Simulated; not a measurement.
# CoIr: random occupations of a lattice, part 2 of 2


DFT PBE, scalar-relativistic, plane waves, PAW. Earlier steps stand in the parts before.

## 5. Single point of the final cell

The input, input.yaml:

```yaml
crystal:
  lattice:
    - [-3.698421, 3.714941, -3.698382]
    - [3.698373, 3.714897, 3.698386]
    - [3.742215, -3.714945, -3.742179]
  atoms:
    - { symbol: Co, position: [0.2589377833, 0.0093197479, 0.7511303315], spin: 1.7 }
    - { symbol: Co, position: [0.4968615426, 0.0092646694, 0.5060788148], spin: 1.71 }
    - { symbol: Co, position: [0.7418259351, 0.4922159226, 0.7511162014], spin: 1.7 }
    - { symbol: Co, position: [0.2588758016, 0.2472380458, 0.5060806103], spin: 1.71 }
    - { symbol: Co, position: [0.500365253, 0.2507676167, 0.2511035575], spin: 1.68 }
    - { symbol: Co, position: [0.0003283378, 0.7507306676, 0.2510737093], spin: 1.68 }
    - { symbol: Co, position: [0.7418734596, 0.2542902133, 0.9961487293], spin: 1.71 }
    - { symbol: Co, position: [0.5039070365, 0.4922963655, 0.9961531379], spin: 1.71 }
    - { symbol: Ir, position: [0.0003594207, 0.2507679706, 0.7511118829], spin: 0.16 }
    - { symbol: Ir, position: [0.5003770167, 0.7507731035, 0.751112672], spin: 0.16 }
    - { symbol: Ir, position: [0.9956023236, 0.5002500238, 0.4958044887] }
    - { symbol: Ir, position: [0.750378533, 0.0007664028, 0.251124719] }
    - { symbol: Ir, position: [0.7498564615, 0.7459857611, 0.49580288] }
    - { symbol: Ir, position: [0.0051727994, 0.0013095318, 0.0064423417] }
    - { symbol: Ir, position: [0.250379623, 0.5007632307, 0.2511191273] }
    - { symbol: Ir, position: [0.2509142441, 0.755560922, 0.0064445822] }
basis:
  ecutwfc: 420
kpoints:
  mp_grid: { grid: [6, 6, 6] }
hamiltonian:
  xc: pbe
scf:
  occupations: { method: gaussian, width: 0.1 }
  lower_state_search: "off"
  n_extra_bands: 14
output:
  forces: true
  stress: true
  eigenvalues: true
  populations: true
  dos:
    method: { smearing: { sigma: 0.1, scheme: gaussian } }
    projected: true
    de: 0.02
magnetization:
  spin_polarized: true
```

Launch:

```
> dft run input.yaml --threads 4 --pin off --max-ram 9216MiB --backend cpu --events-out ev --progress --plain --runs-dir out
```

Output:

```text
Warning: the band count 150 (scf.n_extra_bands) hosts the net moment |M| = 13.9200 μB (N_el = 272) but caps the reachable moment at 2·n_bands − N_el = 28.0000 μB, below the 172 bands that the automatic rule leaves for it — a moment growing past the seed, or the majority channel's smearing tail, pins there with fewer empty majority states than that count leaves; raise or omit scf.n_extra_bands unless the cap is intended
Warning: RAYON_NUM_THREADS=4 ignored (pool sized by the plan → 4); use --threads N
scf.n_extra_bands = 14 over 136 filled bands (N_el = 272.0): the run solves 150 bands
Engine: dft, x86_64-unknown-linux-gnu
Pseudopotentials: kind: paw
Pseudopotential: Co, paw, valence charge 17, recommended cutoff 420 eV (normal), Co.paw
Pseudopotential: Ir, paw, valence charge 17, recommended cutoff 420 eV (normal), Ir.paw
Functional definition: PBE
  parameter kappa = 0.804
  parameter beta = 0.06672455060314922
  exchange = pbe_x(kappa = kappa, mu = beta*pi^2/3)
  correlation = pbe_c(beta = beta)
Crystal: 16 atoms, lattice volume = 205.659 Å³
Basis set: ecut = 420 eV, 4061 PW (Γ), exchange–correlation on 90×90×90 points (8 copies of the dense FFT grid, shifted against one another)
Bands: 150, of which v1, the nominal top of the filled ones, is band 136 counted from 1 (135 counted from 0)
Symmetry: 1 space group operations
Space group: P1 (ITA 1), of the structure as read, at distance tolerance 5.9e-5 Å
Magnetic group: BNS 1.1 (UNI 1), of the structure as read, at distance tolerance 5.9e-5 Å
k-points: 112 of 216 (time reversal used)
Non-local potential: Co, projectors of the file, l = 0: 3, l = 1: 2, l = 2: 3, l = 3: 1
Non-local potential: Ir, projectors of the file, l = 0: 3, l = 1: 2, l = 2: 2, l = 3: 1
PAW form: soft (Blöchl's): semilocal exchange-correlation on the pseudo side does not see the compensation charge
PAW one-centre angular grid: Co, 590 points (default); XC on 64 Gauss nodes
PAW one-centre angular grid: Ir, 590 points (default); XC on 64 Gauss nodes
Initial density: superposition of atomic densities (chi_scale 0.1, normalization cell)
Starting moments: Σ|m| = 13.92 μB on 10 of 16 sites
Initial wavefunctions: pseudopotential atomic-orbital guess
Functional: x = pbe(κ = 0.804, μ = 0.2195149727645171), c = pbe(β = 0.06672455060314922)
SCF iter   1: F=—  HF=-136498.252872 eV  |F-HF|=—  |Δ(HF+E_count)|=         —  Δρ=1.55e-1 (↑6.12e-2 ↓1.55e-1)  dr2=1.33e2  dr2_m=7.12e0  M=6.313 μB ∫|m|=7.525 μB  β_m=0.30  ethr=3.10e-3  ⟨swp⟩=4.0  Hψ=100077  notcnv=0
preconditioner: auto → Kerker (q_TF=auto, 2.858 Å⁻¹)  [metal: Δε(μ)=0.000 eV  Ē_g=4.112 eV  σ=0.100 eV  W_gap=0.00  n_scr=78 (ndim 8)  ℏωp=31.1 eV  f_vac=0.000  D(μ)=17.95/eV (n_scr^D=212)]
spin=Collinear: Kerker preconditioning applied to the charge; magnetization (m = ρ↑ − ρ↓) channel mixes plain (no charge-response kernel on spin).
SCF iter   2: F=—  HF=-136496.309298 eV  |F-HF|=—  |Δ(HF+E_count)|=    1.94e0  Δρ=1.33e-1 (↑9.19e-2 ↓1.33e-1)  dr2=7.37e1  dr2_m=9.53e-1  M=11.985 μB ∫|m|=12.699 μB  β_m=0.30  ethr=3.10e-3  ⟨swp⟩=2.9  Hψ=77319  notcnv=0  defer=451
SCF iter   3: F=—  HF=-136491.781067 eV  |F-HF|=—  |Δ(HF+E_count)|=    4.53e0  Δρ=2.69e-2 (↑1.98e-2 ↓2.69e-2)  dr2=8.34e0  dr2_m=1.69e-1  M=9.749 μB ∫|m|=11.112 μB  β_m=0.30  ethr=3.10e-3  ⟨swp⟩=2.0  Hψ=55935  notcnv=0  defer=401
SCF iter   4: F=—  HF=-136491.947453 eV  |F-HF|=—  |Δ(HF+E_count)|=   1.66e-1  Δρ=8.71e-2 (↑3.42e-2 ↓8.71e-2)  dr2=2.64e1  dr2_m=1.47e0  M=10.633 μB ∫|m|=11.902 μB  β_m=0.30  ethr=3.06e-3  ⟨swp⟩=2.5  Hψ=52939  notcnv=0  defer=363
SCF iter   5: F=—  HF=-136491.120984 eV  |F-HF|=—  |Δ(HF+E_count)|=   8.26e-1  Δρ=1.94e-2 (↑1.09e-2 ↓1.94e-2)  dr2=7.22e-1  dr2_m=3.15e-1  M=11.154 μB ∫|m|=12.428 μB  β_m=0.30  ethr=3.06e-3  ⟨swp⟩=2.2  Hψ=45772  notcnv=0  defer=341
SCF iter   6: F=—  HF=-136491.103451 eV  |F-HF|=—  |Δ(HF+E_count)|=   1.75e-2  Δρ=1.20e-2 (↑7.56e-3 ↓1.20e-2)  dr2=1.53e-1  dr2_m=1.51e-1  M=11.015 μB ∫|m|=12.436 μB  β_m=1.00  ethr=2.65e-4  ⟨swp⟩=1.9  Hψ=40873  notcnv=0  defer=318
SCF iter   7: F=—  HF=-136491.101564 eV  |F-HF|=—  |Δ(HF+E_count)|=   1.89e-3  Δρ=1.46e-2 (↑4.62e-3 ↓1.46e-2)  dr2=6.48e-1  dr2_m=6.56e-2  M=11.053 μB ∫|m|=12.685 μB  β_m=0.30  ethr=5.62e-5  ⟨swp⟩=2.1  Hψ=56994  notcnv=0  defer=316
SCF iter   8: F=—  HF=-136491.106512 eV  |F-HF|=—  |Δ(HF+E_count)|=   4.95e-3  Δρ=6.86e-3 (↑4.37e-3 ↓6.86e-3)  dr2=1.83e-1  dr2_m=2.73e-2  M=11.108 μB ∫|m|=12.762 μB  β_m=1.00  ethr=5.62e-5  ⟨swp⟩=2.0  Hψ=43881  notcnv=0  defer=316
SCF iter   9: F=—  HF=-136491.105779 eV  |F-HF|=—  |Δ(HF+E_count)|=   7.33e-4  Δρ=3.68e-3 (↑3.68e-3 ↓1.46e-3)  dr2=1.30e-2  dr2_m=1.07e-2  M=11.261 μB ∫|m|=12.930 μB  β_m=1.00  ethr=5.62e-5  ⟨swp⟩=1.3  Hψ=34878  notcnv=0  defer=314
SCF iter  10: F=—  HF=-136491.114256 eV  |F-HF|=—  |Δ(HF+E_count)|=   8.48e-3  Δρ=1.92e-3 (↑1.92e-3 ↓1.67e-3)  dr2=2.71e-3  dr2_m=5.41e-3  M=11.395 μB ∫|m|=13.057 μB  β_m=1.00  ethr=4.80e-6  ⟨swp⟩=2.2  Hψ=44692  notcnv=0  defer=313
[... 2 lines left out ...]
spin-set hold released at iteration 11 (site moments contracting): the magnetisation degrees of freedom join the quasi-Newton model from the next iteration; the mixer history was flushed
[... 11 lines left out ...]
SCF iter  23: F=—  HF=-136491.146771 eV  |F-HF|=—  |Δ(HF+E_count)|=   1.76e-6  Δρ=2.75e-4 (↑9.61e-5 ↓2.75e-4)  dr2=2.63e-4  dr2_m=2.03e-5  M=12.238 μB ∫|m|=13.882 μB  β_m=0.30  ethr=3.83e-8  ⟨swp⟩=2.0  Hψ=43028  notcnv=0  defer=308
SCF iter  24: F=—  HF=-136491.146751 eV  |F-HF|=—  |Δ(HF+E_count)|=   1.93e-5  Δρ=1.66e-4 (↑6.39e-5 ↓1.66e-4)  dr2=9.04e-5  dr2_m=7.06e-6  M=12.233 μB ∫|m|=13.878 μB  β_m=0.21  ethr=3.83e-8  ⟨swp⟩=2.0  Hψ=40417  notcnv=0  defer=308
SCF iter  25: F=—  HF=-136491.147175 eV  |F-HF|=—  |Δ(HF+E_count)|=   4.24e-4  Δρ=4.11e-5 (↑2.75e-5 ↓4.11e-5)  dr2=3.75e-6  dr2_m=1.68e-6  M=12.234 μB ∫|m|=13.879 μB  β_m=0.60  ethr=3.32e-8  ⟨swp⟩=1.0  Hψ=33594  notcnv=0  defer=310
SCF iter  26: F=—  HF=-136491.147177 eV  |F-HF|=—  |Δ(HF+E_count)|=   1.51e-6  Δρ=7.97e-5 (↑2.93e-5 ↓7.97e-5)  dr2=2.16e-5  dr2_m=2.26e-6  M=12.235 μB ∫|m|=13.880 μB  β_m=0.60  ethr=1.38e-9  ⟨swp⟩=2.0  Hψ=44069  notcnv=0  defer=310
SCF iter  27: F=—  HF=-136491.147180 eV  |F-HF|=—  |Δ(HF+E_count)|=   3.31e-6  Δρ=1.97e-4 (↑6.28e-5 ↓1.97e-4)  dr2=1.24e-4  dr2_m=8.90e-6  M=12.236 μB ∫|m|=13.880 μB  β_m=0.36  ethr=1.38e-9  ⟨swp⟩=2.0  Hψ=63703  notcnv=0  defer=310  recentre
SCF iter  28: F=—  HF=-136491.147177 eV  |F-HF|=—  |Δ(HF+E_count)|=   3.71e-6  Δρ=2.90e-5 (↑9.77e-6 ↓2.90e-5)  dr2=2.09e-6  dr2_m=3.15e-7  M=12.234 μB ∫|m|=13.878 μB  β_m=0.36  ethr=1.38e-9  ⟨swp⟩=2.0  Hψ=63434  notcnv=0  defer=310
SCF iter  29: F=—  HF=-136491.147177 eV  |F-HF|=—  |Δ(HF+E_count)|=   1.07e-7  Δρ=3.75e-5 (↑1.07e-5 ↓3.75e-5)  dr2=4.28e-6  dr2_m=3.81e-7  M=12.235 μB ∫|m|=13.879 μB  β_m=0.23  ethr=7.69e-10  ⟨swp⟩=2.0  Hψ=39900  notcnv=0  defer=310
SCF iter  30: F=—  HF=-136491.147177 eV  |F-HF|=—  |Δ(HF+E_count)|=   1.33e-7  Δρ=1.18e-5 (↑4.53e-6 ↓1.18e-5)  dr2=2.92e-7  dr2_m=6.74e-8  M=12.234 μB ∫|m|=13.879 μB  β_m=0.23  ethr=7.69e-10  ⟨swp⟩=1.8  Hψ=35896  notcnv=0  defer=310
SCF iter  31: F=—  HF=-136491.147177 eV  |F-HF|=—  |Δ(HF+E_count)|=   2.85e-8  Δρ=1.44e-5 (↑5.97e-6 ↓1.44e-5)  dr2=7.39e-7  dr2_m=4.20e-8  M=12.235 μB ∫|m|=13.879 μB  β_m=0.18  ethr=1.08e-10  ⟨swp⟩=2.0  Hψ=41895  notcnv=0  defer=310
SCF iter  32: F=-136491.147177 eV  HF=-136491.147177 eV  |F-HF|=6.30e-8  |Δ(HF+E_count)|=   1.43e-8  Δρ=5.50e-6 (↑2.85e-6 ↓5.50e-6)  dr2=8.64e-8  dr2_m=1.20e-8  M=12.235 μB ∫|m|=13.879 μB  ethr=3.68e-11  ⟨swp⟩=5.3  Hψ=110135  notcnv=0
SCF 1 converged in 32 iterations: F = -136491.147177 eV  dr2 = 8.64e-8
SCF converged after 32 iterations
Magnetization: 12.2346 μB (142.1173 up, 129.8827 down)
Absolute magnetization: 13.8934 μB (∫|ρ↑−ρ↓|, with the PAW one-centre terms)
Spin contamination: 0.8534 ħ² per cell (⟨S²⟩ above its minimum at these occupations)
Per-site moments (μB) at R_I (Å): [(1.5639229897249272, 1.0475025914423994), (1.5706979522880422, 1.0268839507447802), (1.563904805500366, 1.0475322000707896), (1.5709324959689892, 1.0268839507447802), (1.568113076538144, 1.0739609623271624), (1.5681262303425971, 1.0739888878039838), (1.570813134407025, 1.0269129868439306), (1.5706807481847698, 1.0269129868439306), (0.15334472620933284, 1.0790302857616456), (0.1533459538775601, 1.0790394201797249), (-0.009293055539965542, 1.0603737756751224), (-0.009194605618290759, 1.0787210728612444), (-0.00929393544264252, 1.0603737756751224), (-0.009271623923436915, 1.0603920173792365), (-0.00920959015202016, 1.0787117979566223), (-0.009272231382679672, 1.0603920173792365)]
Free energy (F): -136491.147177 eV
Harris-Foulkes:  -136491.147177 eV  (|F-HF|=6.30e-8)
Internal energy: -136491.041341 eV  (E = F + TS)
E sigma→0 (E₀):  -136491.094259 eV
Entropy (-TS):   -0.105835 eV (-6.615 meV/atom)
Fermi energy:    21.947901 eV
--- Per-component energies (eV) ---
  E_band       = -2676.375537
  E_kinetic    = 8594.340530
  E_local      = -32282.234804  (includes V_loc(G=0)·N_el)
  E_nonlocal   = 4225.121458
  E_hartree    = 13293.126910
  E_xc         = -3411.111981
  E_vxc        = -4036.067444  (∫ρ·V_xc dr)
  E_paw        = -85909.468424  (= ΣΔE_a)
  E_vpaw       = -5763.784337  (= ΣTr[D̂ρ^β])
  E_aug_tail   = 0.001067  (compensation charges beyond the density's cutoff)
  E_ewald      = -41000.816099
  E_smearing   = -0.105835  (= −TS)
  E_closure    = 0.000000  (closes the sum)
  Σ components = -136491.147177   (vs F -136491.147177, Δ=0.00e0)
--- Forces (eV/Å), atoms counted from 1 ---
  atom   1  Co     0.00018249     0.05127611     0.00076757
  atom   2  Co     0.05665588    -0.00054196     0.03096821
  atom   3  Co     0.00011820    -0.05078758     0.00008559
  atom   4  Co    -0.03032455    -0.00033914    -0.05635091
  atom   5  Co    -0.00009915     0.00037717    -0.00066440
  atom   6  Co     0.00015321     0.00083527    -0.00091688
  atom   7  Co     0.03070172     0.00035629     0.05599902
  atom   8  Co    -0.05679165    -0.00058748    -0.03081916
  atom   9  Ir    -0.00018159     0.00063766    -0.00082899
  atom  10  Ir     0.00000869    -0.00013345    -0.00038815
  atom  11  Ir     0.02971071    -0.00083173    -0.00788633
  atom  12  Ir    -0.00014848     0.00088590     0.00061589
  atom  13  Ir     0.00825197    -0.00068558    -0.02979376
  atom  14  Ir    -0.03025859    -0.00074969     0.00838582
  atom  15  Ir     0.00045715     0.00045900     0.00037881
  atom  16  Ir    -0.00844753    -0.00016911     0.03042415
  max |Σ_I F_I| component: 2.35e-5 eV/Å
--- Stress (GPa, compression-positive) ---
        0.244071       0.002841       0.154977
        0.002841       0.516340      -0.000050
        0.154977      -0.000050       0.245039
  P = ⅓ Tr σ = 0.3352 GPa (3.352 kbar)
--- Band table (eV; the first three rows and the last of 224) ---
  k-point 0 ↑: bands = ["-74.0643", "-74.0530", "-74.0494", "-74.0443", "-74.0382", "-74.0370", "-74.0365", "-74.0329", "-70.7928", "-70.7625", "-70.7514", "-70.7504", "-70.7398", "-70.7353", "-70.5970", "-70.5935", "-37.3818", "-37.3731", "-37.3679", "-37.3672", "-37.3539", "-37.3490", "-37.3467", "-37.3446", "-37.3406", "-37.3261", "-37.3227", "-37.3061", "-37.2953", "-37.2930", "-37.2868", "-37.2829", "-37.2811", "-37.2750", "-37.2683", "-37.2661", "-37.2621", "-37.2599", "-37.2375", "-37.2294", "-28.0098", "-27.9163", "-27.8620", "-27.8526", "-27.8118", "-27.8020", "-27.7677", "-27.7384", "-27.7200", "-27.7044", "-27.6961", "-27.5871", "-27.5571", "-27.4821", "-27.4723", "-27.4642", "-27.4397", "-27.4258", "-27.3828", "-27.3732", "-27.3364", "-27.3358", "-27.3218", "-27.2899", "11.8470", "15.0593", "15.1904", "15.2928", "15.4268", "15.4645", "15.5979", "16.2275", "16.3021", "16.3770", "16.5193", "16.5390", "16.5691", "16.5771", "16.6116", "16.6844", "16.7573", "17.0813", "17.1586", "17.4726", "17.4874", "17.6588", "17.6714", "17.7421", "17.7838", "17.7995", "17.8321", "17.9925", "18.1255", "18.1388", "18.3699", "18.3898", "18.3992", "18.4567", "18.4865", "18.5009", "18.5143", "18.5256", "18.5289", "18.5365", "18.5592", "18.6406", "18.6569", "19.0266", "19.1404", "19.2127", "19.7359", "19.7546", "19.7809", "19.8077", "19.8333", "19.8649", "19.8794", "19.9025", "19.9034", "19.9047", "19.9664", "20.0745", "20.2930", "20.3242", "20.3305", "20.3642", "20.3887", "20.4308", "20.4645", "20.5124", "20.5475", "20.5656", "20.6017", "20.6159", "20.7524", "21.1223", "21.4327", "21.8417", "21.9338", "21.9473", "21.9674", "22.1320", "22.4390", "22.4627", "22.6491", "23.6788", "23.7094", "23.8202", "23.8908", "23.9789"]
[... 3 lines left out ...]
--- Löwdin populations: 16 sites ---
  site symbol       q [e]    m [muB]
     0     Co     16.7081     1.5437
     1     Co     16.7034     1.5491
     2     Co     16.7081     1.5437
     3     Co     16.7032     1.5494
     4     Co     16.7046     1.5438
     5     Co     16.7047     1.5438
     6     Co     16.7033     1.5492
     7     Co     16.7034     1.5491
     8     Ir     16.9081     0.1726
     9     Ir     16.9081     0.1726
    10     Ir     16.8595    -0.0114
    11     Ir     16.8612    -0.0092
    12     Ir     16.8595    -0.0114
    13     Ir     16.8595    -0.0114
    14     Ir     16.8611    -0.0092
    15     Ir     16.8595    -0.0114
  spilling = 0.012443 (of n_electrons = 272.000000)
```

It took 10 min on 4 threads of Intel Xeon Platinum 8488C (Sapphire Rapids), shared host; peak memory 4.6 GiB.

Per atom:

| atom | moment in the atom's sphere (μB) | Löwdin electrons |
| --- | --- | --- |
| Co1 | 1.56 | 16.71 |
| Co2 | 1.57 | 16.70 |
| Co3 | 1.56 | 16.71 |
| Co4 | 1.57 | 16.70 |
| Co5 | 1.57 | 16.70 |
| Co6 | 1.57 | 16.70 |
| Co7 | 1.57 | 16.70 |
| Co8 | 1.57 | 16.70 |
| Ir9 | 0.15 | 16.91 |
| Ir10 | 0.15 | 16.91 |
| Ir11 | -0.01 | 16.86 |
| Ir12 | -0.01 | 16.86 |
| Ir13 | -0.01 | 16.86 |
| Ir14 | -0.01 | 16.86 |
| Ir15 | -0.01 | 16.86 |
| Ir16 | -0.01 | 16.86 |

The Löwdin counts miss 3.38 of the 272 electrons, which the atomic orbitals do not span, so they are no charges.

In this step's main run the largest force is 0.06 eV/Å and the pressure 0.3 GPa.

Local order, counting as bonded all pairs within 1.3 times the summed covalent radii:

| atom → neighbour | mean count | mean length (Å) | spread (Å) |
| --- | --- | --- | --- |
| Co → Co | 6.00 | 2.58 | 0.05 |
| Co → Ir | 6.00 | 2.65 | 0.03 |
| Ir → Co | 6.00 | 2.65 | 0.03 |
| Ir → Ir | 6.00 | 2.64 | 0.03 |

Coordination numbers: Co 12-fold × 8; Ir 12-fold × 8.

* formation energy from the elements (eV/atom): 0.039
* volume (Å³/atom): 12.85
* gap on the mesh (eV): 0.00
* mean shift from the ideal sites (Å): 0.04
* moment (μB/cell): 12.2

## 6. Summary of results

This closing draws on all 2 parts.

| quantity | value |
| --- | --- |
| elements placed on the fcc lattice at random | formation energy from the elements 0.039 eV/atom; volume 12.85 Å³/atom; gap on the mesh 0.00 eV; mean shift from the ideal sites 0.04 Å; moment 12.2 μB/cell |

In words: Against the elements the formation energy is +0.04 eV/atom, so these arrangements lie above the separate elements at zero temperature; an ordered compound of this composition may still lie lower. Each cell is a single random draw in a small box, so another draw can give other numbers, unless the sites drawn are alike by symmetry. Spin-orbit coupling is left out, which matters for the bands of Ir.
